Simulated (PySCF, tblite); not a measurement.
**C₄H₉BBr₂: geometry, infrared bands and NMR shifts**

Aim: predict the infrared bands and NMR shifts of C₄H₉BBr₂ (`CC(C)CB(Br)Br`).

Computed with tblite 0.8.0 and PySCF 2.14.0, with density-fitted response routines of our own, on a single molecule in the gas phase. Atoms are numbered from 0 throughout.

**1. Starting geometry**

16 atoms, charge 0, multiplicity 1; geometry from: force field or distance geometry start.

Bonds of the start (Å): C0–C1 1.50, C1–C2 1.49, C1–C3 1.51, C3–B4 1.59, B4–Br5 1.99, B4–Br6 2.01, C0–H7 1.11, C0–H8 1.12, C0–H9 1.11, C1–H10 1.12, C2–H11 1.12, C2–H12 1.10, C2–H13 1.11, C3–H14 1.14, C3–H15 1.09.

**2. Relaxing the molecule with GFN2-xTB**

What the job is given:

```
{"job": {"kind": "relax", "xc": "GFN2-xTB", "basis": "xTB"}, "charge": 0, "multiplicity": 1}
C     -1.565900     0.792200     0.325200
C     -0.421600    -0.178600     0.295500
C     -0.689600    -1.177700    -0.773000
C      0.829700     0.647900     0.081900
B      2.143100    -0.246500     0.051300
Br     2.732300    -1.026700     1.788400
Br     3.597000     0.454800    -1.154000
H     -2.351000     0.517400    -0.414100
H     -1.215800     1.809800     0.033200
H     -1.994000     0.866000     1.351200
H     -0.367300    -0.637100     1.316400
H     -1.798900    -1.216300    -0.940900
H     -0.166800    -0.968600    -1.714500
H     -0.406200    -2.188700    -0.401500
H      0.964300     1.333800     0.977900
H      0.703100     1.227300    -0.834200
```

The run is started by

```console
$ OMP_NUM_THREADS=1 python probes_run.py task.json out
```

One launch serves the whole session: the jobs run in the order shown.

The program printed:

```text
step      E/eV     max force
  0    -614.60812    2.479
  1    -614.92925    2.070
  2    -615.15790    1.151
  3    -615.24531    0.725
  4    -615.30137    0.625
  5    -615.33339    0.461
  6    -615.35649    0.381
  7    -615.37510    0.377
  8    -615.38818    0.366
  9    -615.39780    0.259
 10    -615.40640    0.255
 11    -615.41427    0.265
 12    -615.42085    0.311
 13    -615.42677    0.230
 14    -615.43245    0.168
 15    -615.43835    0.206
 16    -615.44455    0.239
 17    -615.45056    0.225
 18    -615.45677    0.219
 19    -615.46393    0.216
 20    -615.47172    0.234
 21    -615.47989    0.256
 22    -615.48853    0.250
 23    -615.49748    0.258
 24    -615.50604    0.219
 25    -615.51263    0.197
 26    -615.51729    0.180
 27    -615.52194    0.182
 28    -615.52709    0.210
 29    -615.53211    0.211
 30    -615.53679    0.235
 31    -615.54125    0.196
 32    -615.54464    0.246
 33    -615.54898    0.184
 34    -615.55264    0.116
 35    -615.55545    0.124
 36    -615.55809    0.151
 37    -615.56177    0.170
 38    -615.56563    0.157
 39    -615.56936    0.134
 40    -615.57294    0.152
 41    -615.57745    0.193
 42    -615.58320    0.208
 43    -615.58858    0.147
 44    -615.59220    0.140
 45    -615.59307    0.319
 46    -615.59684    0.141
 47    -615.59924    0.111
 48    -615.60558    0.150
 49    -615.60789    0.171
 50    -615.61182    0.159
 51    -615.61618    0.165
 52    -615.62299    0.208
 53    -615.63038    0.199
 54    -615.62601    0.329
 55    -615.63583    0.145
 56    -615.63722    0.119
 57    -615.64023    0.102
 58    -615.64144    0.101
 59    -615.64373    0.123
 60    -615.64505    0.115
 61    -615.64734    0.127
 62    -615.65020    0.150
 63    -615.65362    0.113
 64    -615.65643    0.139
 65    -615.65911    0.159
 66    -615.66212    0.224
 67    -615.66588    0.286
 68    -615.67199    0.239
 69    -615.67883    0.133
 70    -615.68023    0.097
 71    -615.68149    0.096
 72    -615.68243    0.080
 73    -615.68307    0.066
 74    -615.68382    0.075
 75    -615.68436    0.050
 76    -615.68475    0.035
 77    -615.68507    0.035
 78    -615.68541    0.053
 79    -615.68571    0.050
 80    -615.68592    0.039
 81    -615.68606    0.030
 82    -615.68618    0.025
 83    -615.68627    0.025
 84    -615.68635    0.015
 85    -615.68638    0.013
 86    -615.68640    0.010
 87    -615.68642    0.011
 88    -615.68643    0.009
```

The steps of the relaxation: (not every step is listed)

```tsv
step	energy from step 0 (eV)	largest force (eV/Å)
0	0.0000	2.4788
1	-0.3211	2.0702
2	-0.5498	1.1509
3	-0.6372	0.7246
4	-0.6933	0.6247
5	-0.7253	0.4609
6	-0.7484	0.3813
7	-0.7670	0.3772
8	-0.7801	0.3661
15	-0.8302	0.2058
22	-0.8804	0.2495
29	-0.9240	0.2109
36	-0.9500	0.1514
43	-0.9805	0.1468
50	-1.0037	0.1588
57	-1.0321	0.1019
64	-1.0483	0.1389
71	-1.0734	0.0955
78	-1.0773	0.0528
83	-1.0782	0.0246
84	-1.0782	0.0149
85	-1.0783	0.0132
86	-1.0783	0.0105
87	-1.0783	0.0106
88	-1.0783	0.0088
```

Close pairs (by a distance rule), those that changed most:

```tsv
bond	before (Å)	after (Å)	change (Å)
B4–Br6	2.015	1.882	-0.132
B4–Br5	1.993	1.883	-0.111
C1–C2	1.487	1.528	+0.040
C3–H14	1.136	1.099	-0.038
C2–H11	1.123	1.087	-0.036
C1–C3	1.515	1.545	+0.030
C0–H8	1.115	1.088	-0.027
C0–H9	1.114	1.088	-0.026
```

The next job starts from the end point, and lists it.

**3. Infrared spectrum with GFN2-xTB**

What the job is given:

```
{"job": {"kind": "ir", "xc": "GFN2-xTB", "basis": "xTB"}, "charge": 0, "multiplicity": 1}
C     -1.646344     0.828064     0.342980
C     -0.444726    -0.110681     0.297990
C     -0.573485    -1.088585    -0.868596
C      0.865083     0.699322     0.172196
B      2.184329    -0.162634     0.283457
Br     2.412554    -1.393758     1.689416
Br     3.589314     0.025455    -0.955125
H     -2.567346     0.257472     0.433187
H     -1.700003     1.423893    -0.565987
H     -1.578030     1.502533     1.193707
H     -0.416991    -0.681947     1.233266
H     -1.498198    -1.654482    -0.788394
H     -0.580695    -0.553298    -1.816479
H      0.254567    -1.796140    -0.881278
H      0.864151     1.444035     0.979815
H      0.828221     1.269695    -0.761565
```

The program printed:

```text
mode    cm-1     km/mol
  1      15.5      0.41
  2      61.1      0.95
  3      96.9      2.51
  4     159.8      5.52
  5     204.3      0.58
  6     222.5      1.49
  7     245.7      1.70
  8     288.3      0.93
  9     336.7     29.81
 10     401.5     13.42
 11     426.7      7.70
 12     540.2     18.48
 13     705.5     43.80
 14     834.9     47.13
 15     886.5     27.85
 16     951.3      1.24
 17     968.4     31.13
 18     985.7      2.36
 19    1035.8     91.02
 20    1063.1     27.66
 21    1132.5     31.18
 22    1179.9     27.15
 23    1206.5      9.35
 24    1272.4     23.36
 25    1328.2      6.54
 26    1347.4     17.13
 27    1413.7      7.82
 28    1426.9      4.09
 29    1468.9      8.61
 30    1493.8      0.46
 31    1498.8      3.20
 32    1504.6      1.87
 33    1508.5      4.88
 34    2904.1     15.63
 35    2928.5     40.80
 36    2957.6     32.48
 37    3013.7     62.34
 38    3025.6     10.12
 39    3031.1     59.90
 40    3033.7     23.20
 41    3042.3     12.07
 42    3046.1     41.57
```

The strongest bands and the atoms that carry them (share of the mass-weighted mode):

```tsv
cm⁻¹	km/mol	atoms
706	43.8	B4 64 %
835	47.1	C3 25 %, B4 21 %, H14 16 %, C2 12 %
1036	91.0	B4 42 %, C3 23 %, H14 15 %
2928	40.8	H10 91 %
2958	32.5	H15 89 %
3014	62.3	H13 85 %
3031	59.9	H8 58 %, H12 16 %, H9 15 %
3046	41.6	H11 59 %, H7 30 %
```

**4. NMR shieldings: PBE0/pcSseg-1**

Same as in step 3 but for these lines:

```diff
@@ -1,2 +1,2 @@
-{"job": {"kind": "ir", "xc": "GFN2-xTB", "basis": "xTB"}, "charge": 0, "multiplicity": 1}
+{"job": {"kind": "nmr", "xc": "PBE0", "basis": "pcSseg-1"}, "charge": 0, "multiplicity": 1}
 C     -1.646344     0.828064     0.342980
```

With the program's defaults for keys left out, this is: GIAO PBE0/pcSseg-1 NMR shielding, non-relativistic, gas phase.

The program printed:

```text
coarse grid: 62816 points
cycle   1  E = -5329.6298317405  dE = -1.741e+00  |g| = 1.041e+00  |ddm| = 3.678e+00
cycle   2  E = -5329.6279689038  dE =  1.863e-03  |g| = 6.506e-01  |ddm| = 8.038e-01
cycle   3  E = -5329.6839596491  dE = -5.599e-02  |g| = 1.878e-01  |ddm| = 5.960e-01
cycle   4  E = -5329.6925038584  dE = -8.544e-03  |g| = 4.096e-02  |ddm| = 1.956e-01
cycle   5  E = -5329.6928014861  dE = -2.976e-04  |g| = 7.568e-03  |ddm| = 3.597e-02
cycle   6  E = -5329.6928142846  dE = -1.280e-05  |g| = 1.699e-03  |ddm| = 7.826e-03
cycle   7  E = -5329.6928149265  dE = -6.419e-07  |g| = 7.903e-04  |ddm| = 2.433e-03
final grid: 130536 points
cycle   8  E = -5329.6928428443  dE =  1.576e-07  |g| = 1.180e-03  |ddm| = 2.658e-03
cycle   9  E = -5329.6928422635  dE =  5.808e-07  |g| = 1.840e-03  |ddm| = 3.030e-03
cycle  10  E = -5329.6928432542  dE = -9.907e-07  |g| = 9.839e-05  |ddm| = 1.863e-03
cycle  11  E = -5329.6928432553  dE = -1.135e-09  |g| = 6.549e-06  |ddm| = 7.697e-05
cycle  12  E = -5329.6928432553  dE = -7.276e-12  |g| = 4.013e-06  |ddm| = 1.222e-05
converged SCF energy = -5329.6928432553

GIAO shielding tensors (ppm)
atom      isotropic    diamagn.    paramagn.     s11        s22        s33       span
  0 C      159.069     246.979     -87.910    140.291    149.467    187.449     47.159
  1 C      152.768     246.182     -93.414    142.689    153.903    161.712     19.024
  2 C      160.687     248.885     -88.198    145.926    151.498    184.636     38.709
  3 C      137.011     252.238    -115.228    112.810    134.182    164.040     51.230
  4 B       21.856     187.239    -165.383    -29.354     11.454     83.466    112.821
  5 Br    2056.848    3123.619   -1066.771   1379.194   2251.365   2539.985   1160.791
  6 Br    1946.097    3122.926   -1176.829   1294.765   2196.439   2347.086   1052.320
  7 H       30.525      29.948       0.577     26.126     27.703     37.747     11.621
  8 H       30.881      30.551       0.330     27.222     29.163     36.257      9.035
  9 H       30.507      30.160       0.347     26.095     28.282     37.145     11.050
 10 H       29.313      32.609      -3.297     24.316     29.695     33.926      9.610
 11 H       30.691      30.605       0.086     26.433     27.675     37.965     11.532
 12 H       31.044      31.269      -0.225     27.892     29.294     35.946      8.054
 13 H       30.701      30.726      -0.025     25.621     31.763     34.719      9.098
 14 H       29.967      30.993      -1.026     26.468     29.454     33.980      7.512
 15 H       29.889      32.207      -2.318     25.662     31.247     32.758      7.097
```

It took 81 s on 1 thread of Arm Neoverse N1, shared host; peak memory 0.87 GiB.

Shifts follow as δ = σ(reference) − σ, with reference shieldings (ppm) from runs at the same level and on the same kind of geometry: 1H TMS 31.72, 13C TMS 186.9, 11B BF3·OEt2 100.1, 79Br HBr 2622. The references are single molecules in the gas phase. Atoms listed in one row are averaged.

```tsv
atoms	environment	σ (ppm)	δ (ppm)	δ scaled to CDCl3
C3	sp3 CH2 bonded to B	137.0	49.9	46.8
C1	sp3 CH	152.8	34.2	31.4
C0, C2	methyl carbon	159.9	27.0	24.5
H10	hydrogen on an sp3 CH	29.31	2.40	2.37
H14, H15	hydrogen on an sp3 CH2 bonded to B	29.93	1.79	1.79
H7, H8, H9, H11, H12, H13	hydrogen on a methyl carbon	30.72	0.99	1.04
B4	boron bonded to C, 2 Br	21.9	78.2	–
Br5, Br6	bromine bonded to B	2001	621	–
```

The scaled column applies a straight-line fit of computed shieldings to shifts measured in CDCl3, with any fitted terms for Cl, Br or S neighbours (root-mean-square error 0.16 ppm for H, 1.9 ppm for C).

The run also stored atomic charges by several schemes (e):

```tsv
atoms	Mulliken	IAO	Hirshfeld	ESP fit
C0, C2	-0.21	-0.42	-0.12	-0.56
C1	-0.40	-0.08	-0.02	0.47
C3	-0.36	-0.41	-0.15	-0.19
B4	0.47	0.03	0.14	-0.01
Br5, Br6	-0.19	0.01	-0.03	-0.04
```

Mayer bond orders: C0–C1 1.04, C1–C2 1.03, C1–C3 1.00, C3–B4 1.01, B4–Br5 1.15, B4–Br6 1.16.

**5. Outcome**

| quantity | value |
| --- | --- |
| strongest single infrared mode (GFN2-xTB) | 1036 cm⁻¹, 91 km/mol |
| zero-point energy (GFN2-xTB) | 78.9 kcal/mol |
| 13C shifts against TMS (PBE0/pcSseg-1, means over atoms taken as alike) | 49.9, 34.2, 27.0 ppm |
| 1H shifts against TMS (PBE0/pcSseg-1, means over atoms taken as alike) | 2.40, 1.79, 0.99 ppm |
| 11B shifts against BF3·OEt2 (PBE0/pcSseg-1) | 78.2 ppm |
| 79Br shifts against HBr (PBE0/pcSseg-1, means over atoms taken as alike) | 621 ppm |

**Reading.** Over 88 steps the energy fell by 1.078 eV; of the close pairs, B4–Br6 changed most, 2.015 to 1.882 Å. No mode is imaginary among the 42: a minimum at this level. The strongest single mode, at 1036 cm⁻¹, is carried by B4, C3, H14. Unscaled tight-binding wavenumbers are off by several per cent, some by more. Its intensities can rank the bands wrongly. At PBE0/pcSseg-1: The widest tensor belongs to Br5, Br6: span 1107 ppm, with a paramagnetic part of -1122 ppm. Spin-orbit coupling is left out, which matters for shieldings and couplings at and beside the heavy atoms.
